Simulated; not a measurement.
# BeB3: one candidate structure

Aim: relax BeB3 from this start, random cell with space group P3 (No. 143), and see where it ends.

Computed with an electronic-structure code (DFT PBE, scalar-relativistic, plane waves, PAW, unless a step's input says otherwise).

### 1 The starting structure

The structure is trigonal, space group P3 (No. 143). Conventional cell: a = 3.401 Å, b = 3.401 Å, c = 2.711 Å, α = 90.00°, β = 90.00°, γ = 120.00°. Be (site symmetry 3) is surrounded by 3 B at 1.32 Å. B (site symmetry 1) has 1 Be at 1.32 Å as nearest neighbours.

As a file:

```cif
data_structure
_symmetry_space_group_name_H-M 'P 1'
_symmetry_Int_Tables_number 1
_cell_length_a 3.4010
_cell_length_b 3.4010
_cell_length_c 2.7107
_cell_angle_alpha 90.000
_cell_angle_beta 90.000
_cell_angle_gamma 120.000
_cell_volume 27.15
loop_
_atom_site_label
_atom_site_type_symbol
_atom_site_fract_x
_atom_site_fract_y
_atom_site_fract_z
_atom_site_occupancy
Be1 Be 0.33333 0.66667 0.66667 1
B1 B 0.20196 0.33333 0.34202 1
B2 B 0.13137 0.79804 0.34202 1
B3 B 0.66667 0.86863 0.34202 1
```

### 2 A loose first relaxation

File input.yaml:

```yaml
crystal:
  lattice:
    - [3.4009897746, 0.0, 0.0]
    - [-1.7004948873, 2.9453435428, 0.0]
    - [0.0, 0.0, 2.7107159782]
  atoms:
    - { symbol: Be, position: [0.3333333333, 0.6666666667, 0.6666666667] }
    - { symbol: B, position: [0.2019585832, 0.3333333333, 0.3420187465] }
    - { symbol: B, position: [0.1313747501, 0.7980414168, 0.3420187465] }
    - { symbol: B, position: [0.6666666667, 0.8686252499, 0.3420187465] }
basis:
  ecutwfc: 420
kpoints:
  mp_grid: { grid: [6, 6, 6] }
hamiltonian:
  xc: pbe
scf:
  occupations: { method: gaussian, width: 0.1 }
  lower_state_search: "off"
output:
  forces: true
  stress: true
  eigenvalues: true
relax:
  adjacent_minimum: "off"
  f_tol: 0.04
  max_steps: 70
  cell: { stress_tol: 0.4 }
```

Started as:

```bash
> dft run input.yaml --threads 1 --pin off --max-ram 2560MiB --backend cpu --events-out ev --progress --plain --runs-dir out
```

The log of the run:

```text
Warning: RAYON_NUM_THREADS=1 ignored (pool sized by the plan → 1); use --threads N
Engine: dft, aarch64-unknown-linux-gnu
Pseudopotentials: kind: paw
Pseudopotential: Be, paw, valence charge 2, recommended cutoff 420 eV (normal), Be.paw
Pseudopotential: B, paw, valence charge 3, recommended cutoff 420 eV (normal), B.paw
Functional definition: PBE
  parameter kappa = 0.804
  parameter beta = 0.06672455060314922
  exchange = pbe_x(kappa = kappa, mu = beta*pi^2/3)
  correlation = pbe_c(beta = beta)
Crystal: 4 atoms, lattice volume = 27.153 Å³
Basis set: ecut = 420 eV, 549 PW (Γ), exchange–correlation on 48×48×40 points (8 copies of the dense FFT grid, shifted against one another)
Bands: 10, of which v1, the nominal top of the filled ones, is band 6 counted from 1 (5 counted from 0)
Symmetry: 3 space group operations
Space group: P3 (ITA 143), of the structure as read, at distance tolerance 3.0e-5 Å
k-points: 44 of 216 (time reversal used)
Non-local potential: Be, projectors of the file, l = 0: 2, l = 1: 2, l = 2: 1
Non-local potential: B, projectors of the file, l = 0: 2, l = 1: 2, l = 2: 1
PAW form: soft (Blöchl's): semilocal exchange-correlation on the pseudo side does not see the compensation charge
PAW one-centre angular grid: Be, 110 points (default); XC on 64 Gauss nodes
PAW one-centre angular grid: B, 110 points (default); XC on 64 Gauss nodes
Initial density: superposition of atomic densities (neutral atoms: chi_scale 0, normalization atom), corrected by the library's trained network
Initial wavefunctions: pseudopotential atomic-orbital guess
Functional: x = pbe(κ = 0.804, μ = 0.2195149727645171), c = pbe(β = 0.06672455060314922)
SCF iter   1: F=—  HF=-549.020833 eV  |F-HF|=—  |Δ(HF+E_count)|=         —  Δρ=1.34e-2  dr2=4.62e-2  ethr=1.77e-3  ⟨swp⟩=5.6  Hψ=3346  notcnv=0
preconditioner: auto → none  [metal: Δε(μ)=0.025 eV  Ē_g=11.891 eV  σ=0.100 eV  W_gap=0.14  n_scr=8 (ndim 8)  ℏωp=23.6 eV  f_vac=0.000  D(μ)=1.76/eV (n_scr^D=20)  sad-step TF]
SCF iter   2: F=—  HF=-548.997033 eV  |F-HF|=—  |Δ(HF+E_count)|=   2.38e-2  Δρ=7.42e-3  dr2=1.41e-2  ethr=4.20e-4  ⟨swp⟩=1.4  Hψ=809  notcnv=0  defer=3
SCF iter   3: F=—  HF=-548.994067 eV  |F-HF|=—  |Δ(HF+E_count)|=   2.97e-3  Δρ=1.45e-3  dr2=7.12e-4  ethr=1.28e-4  ⟨swp⟩=2.4  Hψ=744  notcnv=0  defer=3
SCF iter   4: F=—  HF=-548.993835 eV  |F-HF|=—  |Δ(HF+E_count)|=   2.32e-4  Δρ=2.76e-4  dr2=1.50e-5  ethr=6.47e-6  ⟨swp⟩=2.7  Hψ=666  notcnv=0  defer=3
SCF iter   5: F=—  HF=-548.993837 eV  |F-HF|=—  |Δ(HF+E_count)|=   2.43e-6  Δρ=5.82e-5  dr2=6.01e-7  ethr=1.36e-7  ⟨swp⟩=2.4  Hψ=641  notcnv=0  defer=3
SCF iter   6: F=—  HF=-548.993838 eV  |F-HF|=—  |Δ(HF+E_count)|=   9.46e-7  Δρ=1.94e-5  dr2=1.18e-7  ethr=9.09e-10  ⟨swp⟩=7.7  Hψ=2293  notcnv=0
SCF iter   7: F=-548.993838 eV  HF=-548.993838 eV  |F-HF|=5.37e-10  |Δ(HF+E_count)|=   1.64e-8  Δρ=2.04e-6  dr2=1.35e-9  ethr=9.09e-10  ⟨swp⟩=4.3  Hψ=1516  notcnv=0
SCF 1 converged in 7 iterations: F = -548.993838 eV  dr2 = 1.35e-9
relax step   1: F+E_penalty+E_count = -548.99383805 eV  Δ(F+E_penalty+E_count) = +0.000e0 eV  max|allowed force component| = 2.913e1 eV/Å  Δτ_max = 0.0000 Å  P = +108.262 GPa  Ω = 27.153 Å³  (7 SCF iters, dr2 threshold 1.00e-7 eV, accepted)
Crystal: 4 atoms, lattice volume = 29.468 Å³
Basis set: ecut = 420 eV, 579 PW (Γ), exchange–correlation on 48×48×40 points (8 copies of the dense FFT grid, shifted against one another)
Initial density: handed on by an earlier stage of this run
Initial wavefunctions: those handed on with the density
SCF iter   1: F=—  HF=-554.246082 eV  |F-HF|=—  |Δ(HF+E_count)|=         —  Δρ=4.86e-2  dr2=9.07e-1  ethr=3.10e-3  ⟨swp⟩=5.9  Hψ=3193  notcnv=0
preconditioner: auto → none  [metal: Δε(μ)=0.013 eV  Ē_g=11.405 eV  σ=0.100 eV  W_gap=0.08  n_scr=8 (ndim 8)  ℏωp=22.7 eV  f_vac=0.000  D(μ)=1.27/eV (n_scr^D=8)]
SCF iter   2: F=—  HF=-553.913376 eV  |F-HF|=—  |Δ(HF+E_count)|=   3.33e-1  Δρ=1.08e-2  dr2=3.06e-2  ethr=3.10e-3  ⟨swp⟩=2.6  Hψ=1197  notcnv=0  defer=20
SCF iter   3: F=—  HF=-553.904634 eV  |F-HF|=—  |Δ(HF+E_count)|=   8.74e-3  Δρ=4.16e-3  dr2=2.39e-3  ethr=2.78e-4  ⟨swp⟩=2.8  Hψ=725  notcnv=0  defer=20
SCF iter   4: F=—  HF=-553.904410 eV  |F-HF|=—  |Δ(HF+E_count)|=   2.24e-4  Δρ=1.18e-3  dr2=1.53e-4  ethr=2.17e-5  ⟨swp⟩=2.0  Hψ=648  notcnv=0  defer=20
SCF iter   5: F=—  HF=-553.904397 eV  |F-HF|=—  |Δ(HF+E_count)|=   1.30e-5  Δρ=7.90e-5  dr2=1.16e-6  ethr=1.39e-6  ⟨swp⟩=1.6  Hψ=524  notcnv=0  defer=20
SCF iter   6: F=-553.904397 eV  HF=-553.904397 eV  |F-HF|=1.36e-8  |Δ(HF+E_count)|=   1.55e-7  Δρ=1.28e-5  dr2=5.79e-8  ethr=3.64e-9  ⟨swp⟩=7.5  Hψ=2645  notcnv=0
SCF 2 converged in 6 iterations: F = -553.904397 eV  dr2 = 5.79e-8
relax step   2: F+E_penalty+E_count = -553.90439709 eV  Δ(F+E_penalty+E_count) = -4.911e0 eV  max|allowed force component| = 1.680e1 eV/Å  Δτ_max = 0.1048 Å  P = +53.257 GPa  Ω = 29.468 Å³  energy of the carried Pulay correction = -4.364e-3 eV  (6 SCF iters, dr2 threshold 4.00e-7 eV, accepted)
Crystal: 4 atoms, lattice volume = 30.940 Å³
Basis set: ecut = 420 eV, 603 PW (Γ), exchange–correlation on 48×48×40 points (8 copies of the dense FFT grid, shifted against one another)
SCF iter   1: F=—  HF=-557.248598 eV  |F-HF|=—  |Δ(HF+E_count)|=         —  Δρ=4.58e-2  dr2=8.89e-1  ethr=3.10e-3  ⟨swp⟩=5.9  Hψ=3204  notcnv=0
preconditioner: auto → none  [insulator: Δε(μ)=0.183 eV  Ē_g=11.361 eV  σ=0.100 eV  W_gap=0.75  n_scr=8 (ndim 8)  ℏωp=22.1 eV  f_vac=0.000  D(μ)=0.77/eV (n_scr^D=8)  ε∞_Penn≈4.8]
SCF iter   2: F=—  HF=-556.911811 eV  |F-HF|=—  |Δ(HF+E_count)|=   3.37e-1  Δρ=9.47e-3  dr2=2.01e-2  ethr=3.10e-3  ⟨swp⟩=2.5  Hψ=1152  notcnv=0  defer=19
SCF iter   3: F=—  HF=-556.907548 eV  |F-HF|=—  |Δ(HF+E_count)|=   4.26e-3  Δρ=3.44e-3  dr2=1.73e-3  ethr=1.83e-4  ⟨swp⟩=2.2  Hψ=666  notcnv=0  defer=19
SCF iter   4: F=—  HF=-556.907527 eV  |F-HF|=—  |Δ(HF+E_count)|=   2.10e-5  Δρ=8.03e-4  dr2=9.22e-5  ethr=1.57e-5  ⟨swp⟩=1.8  Hψ=558  notcnv=0  defer=19
SCF iter   5: F=—  HF=-556.907539 eV  |F-HF|=—  |Δ(HF+E_count)|=   1.16e-5  Δρ=1.16e-4  dr2=2.00e-6  ethr=8.38e-7  ⟨swp⟩=2.1  Hψ=623  notcnv=0  defer=19
SCF iter   6: F=-556.907539 eV  HF=-556.907539 eV  |F-HF|=2.17e-9  |Δ(HF+E_count)|=   5.15e-7  Δρ=1.10e-5  dr2=2.34e-8  ethr=3.64e-9  ⟨swp⟩=7.6  Hψ=2601  notcnv=0
SCF 3 converged in 6 iterations: F = -556.907539 eV  dr2 = 2.34e-8
relax step   3: F+E_penalty+E_count = -556.90753939 eV  Δ(F+E_penalty+E_count) = -3.003e0 eV  max|allowed force component| = 5.704e0 eV/Å  Δτ_max = 0.1454 Å  P = +22.829 GPa  Ω = 30.940 Å³  energy of the carried Pulay correction = -6.959e-3 eV  (6 SCF iters, dr2 threshold 4.00e-7 eV, accepted)
[... 11 lines left out ...]
relax step   4: F+E_penalty+E_count = -557.71771772 eV  Δ(F+E_penalty+E_count) = -8.102e-1 eV  max|allowed force component| = 1.702e0 eV/Å  Δτ_max = 0.0687 Å  P = +11.805 GPa  Ω = 32.205 Å³  energy of the carried Pulay correction = -9.087e-3 eV  (6 SCF iters, dr2 threshold 4.00e-7 eV, accepted)
[... 10 lines left out ...]
relax step   5: F+E_penalty+E_count = -558.01006985 eV  Δ(F+E_penalty+E_count) = -2.924e-1 eV  max|allowed force component| = 3.005e-1 eV/Å  Δτ_max = 0.0300 Å  P = +5.189 GPa  Ω = 33.441 Å³  energy of the carried Pulay correction = -1.108e-2 eV  (5 SCF iters, dr2 threshold 4.00e-7 eV, accepted)
[... 11 lines left out ...]
relax step   6: F+E_penalty+E_count = -558.11203777 eV  Δ(F+E_penalty+E_count) = -1.020e-1 eV  max|allowed force component| = 3.299e-2 eV/Å  Δτ_max = 0.0488 Å  P = +0.096 GPa  Ω = 34.742 Å³  energy of the carried Pulay correction = -1.310e-2 eV  (6 SCF iters, dr2 threshold 4.00e-7 eV, accepted)
[... 8 lines left out ...]
relax step   7: F+E_penalty+E_count = -558.11311990 eV  Δ(F+E_penalty+E_count) = -1.082e-3 eV  max|allowed force component| = 6.525e-3 eV/Å  Δτ_max = 0.0055 Å  P = +0.164 GPa  Ω = 34.779 Å³  energy of the carried Pulay correction = -1.315e-2 eV  (4 SCF iters, dr2 threshold 4.00e-7 eV, accepted)
[... 11 lines left out ...]
relax step   8: F+E_penalty+E_count = -558.18021282 eV  Δ(F+E_penalty+E_count) = -6.709e-2 eV  max|allowed force component| = 1.512e-2 eV/Å  Δτ_max = 0.0000 Å  P = +1.541 GPa  Ω = 34.779 Å³  stress off target by 3.02e0 GPa  SCF on the basis re-selected at this cell (its energy is not comparable with the rows above)  (6 SCF iters)
[... 9 lines left out ...]
relax step   9: F+E_penalty+E_count = -558.18287655 eV  Δ(F+E_penalty+E_count) = -2.664e-3 eV  max|allowed force component| = 6.515e-3 eV/Å  Δτ_max = 0.0006 Å  P = +0.081 GPa  Ω = 35.172 Å³  energy of the carried Pulay correction = -5.515e-4 eV  (4 SCF iters, dr2 threshold 4.00e-7 eV, accepted)
iter 1 solved again at ethr=1.14e-6 eV; its pass at ethr=3.10e-3 eV (dr2=1.25e-4 eV) is discarded
SCF iter   1: F=—  HF=-558.183470 eV  |F-HF|=—  |Δ(HF+E_count)|=         —  Δρ=5.43e-5  dr2=3.56e-7  ethr=1.14e-6  ⟨swp⟩=2.7  Hψ=4285  notcnv=0
eigensolver tolerance schedule: the retry pair's looser diagonalisation over-reported the residual by 350.90 of it (diagonalisation noise at 0.15 of the residual, at the tolerance the schedule requests for it); recorded, not acted on — ethr = c·dr2/N_el stays at c = 1.0e-1
preconditioner: auto → none  [insulator: Δε(μ)=0.130 eV  Ē_g=10.726 eV  σ=0.100 eV  W_gap=0.53  n_scr=8 (ndim 8)  ℏωp=20.8 eV  f_vac=0.000  D(μ)=1.23/eV (n_scr^D=8)  ε∞_Penn≈4.7]
SCF iter   2: F=—  HF=-558.183505 eV  |F-HF|=—  |Δ(HF+E_count)|=   3.57e-5  Δρ=2.75e-5  dr2=6.40e-8  ethr=3.24e-9  ⟨swp⟩=2.4  Hψ=655  notcnv=0
SCF iter   3: F=—  HF=-558.183505 eV  |F-HF|=—  |Δ(HF+E_count)|=   1.83e-7  Δρ=6.52e-6  dr2=9.12e-9  ethr=5.82e-10  ⟨swp⟩=2.7  Hψ=698  notcnv=0
SCF iter   4: F=-558.183505 eV  HF=-558.183505 eV  |F-HF|=2.96e-11  |Δ(HF+E_count)|=   7.87e-9  Δρ=5.55e-7  dr2=8.86e-11  ethr=2.33e-11  ⟨swp⟩=4.8  Hψ=1694  notcnv=0
SCF 10 converged in 4 iterations: F = -558.183505 eV  dr2 = 8.86e-11
relax step  10: F+E_penalty+E_count = -558.18350541 eV  Δ(F+E_penalty+E_count) = -6.289e-4 eV  max|allowed force component| = 6.570e-3 eV/Å  Δτ_max = 0.0000 Å  P = +0.077 GPa  Ω = 35.172 Å³  stress off target by 8.12e-2 GPa  SCF on the basis re-selected at this cell (its energy is not comparable with the rows above)  (4 SCF iters)
basis re-selected at this cell: Δ(F+E_penalty+E_count) = -6.289e-4 eV, ΔP = -0.004 GPa vs the last step (what re-selecting the basis moved, of the pressure what is left beyond the Pulay correction that the steps carried, after the strain that the cell walked since its last selection, with what the two solves' SCF thresholds leave and, on support functions, any second-order correction that the steps lacked; it is no measure of the basis error at this ecutwfc). This SCF's stress stands 8.12e-2 GPa from its target on what of the cell is left free (relax.cell.stress_tol is 4.00e-1 GPa) and its largest allowed force component is 6.57e-3 eV/Å (relax.f_tol is 4.00e-2 eV/Å): within both
SCF converged after 4 iterations
Free energy (F): -558.183505 eV
Harris-Foulkes:  -558.183505 eV  (|F-HF|=2.96e-11)
Internal energy: -558.177347 eV  (E = F + TS)
E sigma→0 (E₀):  -558.180426 eV
Entropy (-TS):   -0.006158 eV (-1.540 meV/atom)
Fermi energy:    6.852517 eV
--- Per-component energies (eV) ---
  E_band       = 9.457066
  E_kinetic    = 166.060548
  E_local      = -134.650755  (includes V_loc(G=0)·N_el)
  E_nonlocal   = 39.490219
  E_hartree    = 40.695151
  E_xc         = -114.756597
  E_vxc        = -133.324136  (∫ρ·V_xc dr)
  E_paw        = -295.441235  (= ΣΔE_a)
  E_vpaw       = -9.509064  (= ΣTr[D̂ρ^β])
  E_aug_tail   = -0.000009  (compensation charges beyond the density's cutoff)
  E_ewald      = -259.574670
  E_smearing   = -0.006158  (= −TS)
  E_closure    = 0.000000  (closes the sum)
  Σ components = -558.183505   (vs F -558.183505, Δ=0.00e0)
--- Forces (eV/Å), atoms counted from 1 ---
  atom   1  Be     0.00000000     0.00000000     0.00065419
  atom   2  B      0.00001669    -0.00656959    -0.00021921
  atom   3  B     -0.00569778     0.00327034    -0.00021921
  atom   4  B      0.00568109     0.00329925    -0.00021921
  max |Σ_I F_I| component: 3.43e-6 eV/Å
--- Stress (GPa, compression-positive) ---
        0.074681      -0.000000      -0.000000
        0.000000       0.074681      -0.000000
       -0.000000      -0.000000       0.081181
  P = ⅓ Tr σ = 0.0768 GPa (0.768 kbar)
--- Band table (eV; the first three rows and the last of 44) ---
  k-point 0: bands = ["-7.0285", "-0.1804", "1.6586", "5.1106", "5.1106", "8.3751", "8.3751", "8.9869", "13.8946", "13.8946"]
  k-point 1: bands = ["-6.8763", "-0.2236", "0.8375", "5.2409", "5.2409", "8.5283", "8.5283", "10.4282", "13.0696", "13.0696"]
  k-point 2: bands = ["-6.5197", "-0.6893", "-0.0895", "5.5293", "5.5293", "8.9584", "8.9584", "11.6293", "11.6293", "13.5597"]
  k-point 43: bands = ["-4.3523", "-3.0794", "-0.1779", "3.5877", "5.5992", "8.3766", "8.8589", "9.0756", "14.0270", "14.3038"]
--- Relaxed structure (8 steps of the walk, 8 accepted, 2 SCFs on fresh bases) ---
  F+E_penalty+E_count = -558.18350541 eV   max|allowed force component| = 6.570e-3 eV/Å   (the final SCF, on the basis selected at the relaxed cell)
  cell:  # Å, volume = 35.1725 Å³
    - [3.4471413581745614, -9.37078573201274e-20, -1.1595809824418856e-33]
    - [-1.7235706790872807, 2.9853119866151627, 3.9633156908321986e-19]
    - [6.964459998496523e-34, 3.6475959471774745e-19, 3.417858712295085]
  atoms:
    - { symbol: Be, position: [0.33333333333333337, 0.6666666666666667, 0.79817158299859] }
    - { symbol: B, position: [0.16664598597595212, 0.3332935660894811, 0.2981837744004701] }
    - { symbol: B, position: [0.16664758011352915, 0.8333540140240482, 0.2981837744004701] }
    - { symbol: B, position: [0.6667064339105189, 0.833352419886471, 0.2981837744004701] }
```

Wall time 16 s (1 thread of Arm Neoverse V2, shared host); peak memory 0.3 GiB.

Step by step:

| step | E - E(step 1) (eV/cell) | largest force component (eV/Å) | pressure (GPa) | volume (Å³) |
| --- | --- | --- | --- | --- |
| 1 | 0.0000 | 29.1313 | 108.26 | 27.15 |
| 2 | -4.9106 | 16.7971 | 53.26 | 29.47 |
| 3 | -7.9137 | 5.7035 | 22.83 | 30.94 |
| 4 | -8.7239 | 1.7016 | 11.81 | 32.21 |
| 5 | -9.0162 | 0.3005 | 5.19 | 33.44 |
| 6 | -9.1182 | 0.0330 | 0.10 | 34.74 |
| 7 | -9.1193 | 0.0065 | 0.16 | 34.78 |
| 8 | -9.1864 | 0.0151 | 1.54 | 34.78 |
| 9 | -9.1890 | 0.0065 | 0.08 | 35.17 |
| 10 | -9.1897 | 0.0066 | 0.08 | 35.17 |

Step 1 is the start. Steps 8, 10 each repeat the geometry before them on a plane-wave basis chosen anew, so the energy can jump there without any move.

|  | before | after | change |
| --- | --- | --- | --- |
| a (Å) | 3.401 | 3.447 | +1.4 % |
| b (Å) | 3.401 | 3.447 | +1.4 % |
| c (Å) | 2.711 | 3.418 | +26.1 % |
| volume (Å³/atom) | 6.79 | 8.79 | +29.5 % |
| shortest distance (Å) | 1.324 | 1.723 | +30.2 % |
| space group (0.01 Å) | P3 | P-6m2 | changed |

(Part 1 of 2 ends here.)
